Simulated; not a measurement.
This script for a comparison of dispersion corrections of C3H7AlSe, SMILES CC[CH]1[AlH][Se]1 with the program, Python API holds a mistake.

The script, `c3h7alse_disp.py`:
```python
"""Dispersion corrections for C3H7AlSe."""

import logging
import sys
import warnings

import dft as az

logging.basicConfig(stream=sys.stdout, format="%(levelname)s %(message)s")
logger = logging.getLogger("c3h7alse")
logger.setLevel(logging.INFO)

warnings.simplefilter("ignore", az.DeckWarning)

mol = (
    az.Crystal.molecule()
    .atom("C", (-1.5761, -0.604, -0.0834))
    .atom("C", (-0.1554, -0.3755, -0.4455))
    .atom("C", (0.5673, 0.3144, 0.6835))
    .atom("Al", (2.4814, 0.914, 0.2443))
    .atom("Se", (0.3929, 2.2328, 0.6943))
    .atom("H", (-2.1431, -1.0564, -0.9337))
    .atom("H", (-1.7015, -1.1774, 0.8244))
    .atom("H", (-2.0714, 0.4428, 0.0656))
    .atom("H", (0.3066, -1.3534, -0.5841))
    .atom("H", (-0.0708, 0.2218, -1.3588))
    .atom("H", (0.4775, -0.1614, 1.7162))
    .atom("H", (3.5696, 0.547, -0.7889))
)

setup = mol.calculation().basis(gaussian="def2-SVP")
for name in ["b3lyp", "blyp"]:
    for correction in ("d3bj", "d4"):
        r = setup.functional(name, dispersion=correction).run(outdir="tmp", threads=1, pin="off").report
        logger.info(f"{name:8s} {correction:5s} total {r['free_energy_ev']:.5f} eV, of which dispersion {1000 * r['dispersion']['energy']['ev']:.2f} meV")
```

```console
$ python c3h7alse_disp.py
Traceback (most recent call last):
  File "c3h7alse_disp.py", line 34, in <module>
    r = setup.functional(name, dispersion=correction).run(outdir="tmp", threads=1, pin="off").report
        ~~~~~~~~~~~~~~~~~~~~~~~~~~~~~~~~~~~~~~~~~~~~~~~~~^^^^^^^^^^^^^^^^^^^^^^^^^^^^^^^^^^^^
TypeError: Calculation.run() got an unexpected keyword argument 'outdir'
```

What is wrong, and how is it mended?

The fault: run() has no such keyword. The correction:

```diff
--- before
+++ after
@@ -33,3 +33,3 @@
     for correction in ("d3bj", "d4"):
-        r = setup.functional(name, dispersion=correction).run(outdir="tmp", threads=1, pin="off").report
+        r = setup.functional(name, dispersion=correction).run(threads=1, pin="off").report
         logger.info(f"{name:8s} {correction:5s} total {r['free_energy_ev']:.5f} eV, of which dispersion {1000 * r['dispersion']['energy']['ev']:.2f} meV")
```

After the fix:

Output of `python c3h7alse_disp.py`:
```text
INFO b3lyp    d3bj  total -75160.37100 eV, of which dispersion -545.04 meV
INFO b3lyp    d4    total -75160.30772 eV, of which dispersion -481.76 meV
INFO blyp     d3bj  total -75157.79949 eV, of which dispersion -659.87 meV
INFO blyp     d4    total -75157.78802 eV, of which dispersion -648.39 meV
```

What to keep in mind:
- Total energies depend on the basis set; only differences at equal settings carry meaning.
- The geometry is a force-field or estimated start, not a minimum of this method, and the basis set is short of its limit. D4 holds the three-body term, and d3bj doesn't.
- b3lyp holds the VWN-RPA fit, as in Gaussian; the form of ORCA and Turbomole is b3lyp5.
- Wall time of the script: 23 s on 1 thread of Arm Neoverse V2, with other jobs on the host, peak memory 0.36 GiB.
